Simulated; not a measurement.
Born–Oppenheimer molecular dynamics of a periodic cell of 15 atoms, Zn2Cu3Si2S8 (host ZnCu2SiS4, host structure Pmn2_1, one Cu atom removed), cell charge -1. It starts from an unrelaxed structure (largest force component 0.75 eV/Å).

The calculation used DFT PBE, scalar-relativistic, plane waves, PAW. Settings: cutoff 420 eV, k mesh 1x2x2, fermi-dirac smearing 0.05 eV, no spin polarisation.

* ensemble: NVT, Langevin thermostat
* time step: 2 fs
* steps asked: 180
* set temperature: 1200 K
* friction: 0.02 /fs
* seed: 389029

First frame:

```xyz
15
Lattice="7.4374 0.0000 0.0000 0.0000 6.4001 0.0000 0.0000 0.0000 6.1394" Properties=species:S:1:pos:R:3
Zn 0.000 2.224 5.165
Zn 3.719 4.176 2.095
Si 0.000 4.316 2.119
Si 3.719 2.084 5.188
Cu 1.840 1.115 2.070
Cu 5.597 1.115 2.070
Cu 5.559 5.285 5.140
S 0.000 2.311 2.844
S 3.719 4.089 5.913
S 0.000 4.342 6.115
S 3.719 2.058 3.046
S 1.954 1.103 5.887
S 1.765 5.297 2.817
S 5.484 1.103 5.887
S 5.672 5.297 2.817
```

(1) What does the run give?

(2) What happens to the structure?

(3) How do temperature and energy run in time?

Answers

(1) All steps were run.

```yaml
steps_done: 180
time_covered: 360 fs
mean_temperature_over_the_second_half: 1206 K
spread_of_the_potential_energy_over_the_second_half: 38.0 meV per atom
mean_potential_energy_of_the_second_half_above_the_start: 169.5 meV per atom
```

A run of 0.36 ps of so small a system gives no equilibrium averages. Limits of this set-up: coarse k mesh, charged cell in a uniform background, uncorrected.

(2) Mean squared displacements from the first frame to the last, about the centre of mass: Zn 0.73 Å², Si 0.06 Å², Cu 0.16 Å², S 0.15 Å². Another seed would give other details.

(3) 
| time (fs) | T (K) | potential energy less start (eV) |
| --- | --- | --- |
| 0.0 | 1120 | 0.000 |
| 12.0 | 1300 | 0.247 |
| 24.0 | 931 | 0.853 |
| 36.0 | 1048 | 1.119 |
| 48.0 | 1286 | 1.298 |
| 60.0 | 1559 | 1.691 |
| 72.0 | 1131 | 2.673 |
| 84.0 | 900 | 3.031 |
| 96.0 | 1042 | 2.946 |
| 108.0 | 1506 | 2.622 |
| 120.0 | 1225 | 2.729 |
| 132.0 | 920 | 3.246 |
| 144.0 | 1091 | 3.013 |
| 156.0 | 1192 | 2.813 |
| 168.0 | 1346 | 2.580 |
| 180.0 | 1503 | 2.587 |
| 192.0 | 1474 | 3.103 |
| 204.0 | 1269 | 3.503 |
| 216.0 | 1342 | 3.230 |
| 228.0 | 1229 | 3.254 |
| 240.0 | 1484 | 3.014 |
| 252.0 | 1257 | 2.584 |
| 264.0 | 1220 | 2.365 |
| 276.0 | 797 | 2.529 |
| 288.0 | 792 | 2.669 |
| 300.0 | 1090 | 2.034 |
| 312.0 | 1373 | 1.697 |
| 324.0 | 896 | 2.401 |
| 336.0 | 1156 | 1.943 |
| 348.0 | 1218 | 1.669 |
| 360.0 | 1079 | 1.816 |

Time of the run: 21 min on 1 thread of Arm Neoverse V1, on a shared host, peak memory 0.63 GiB.
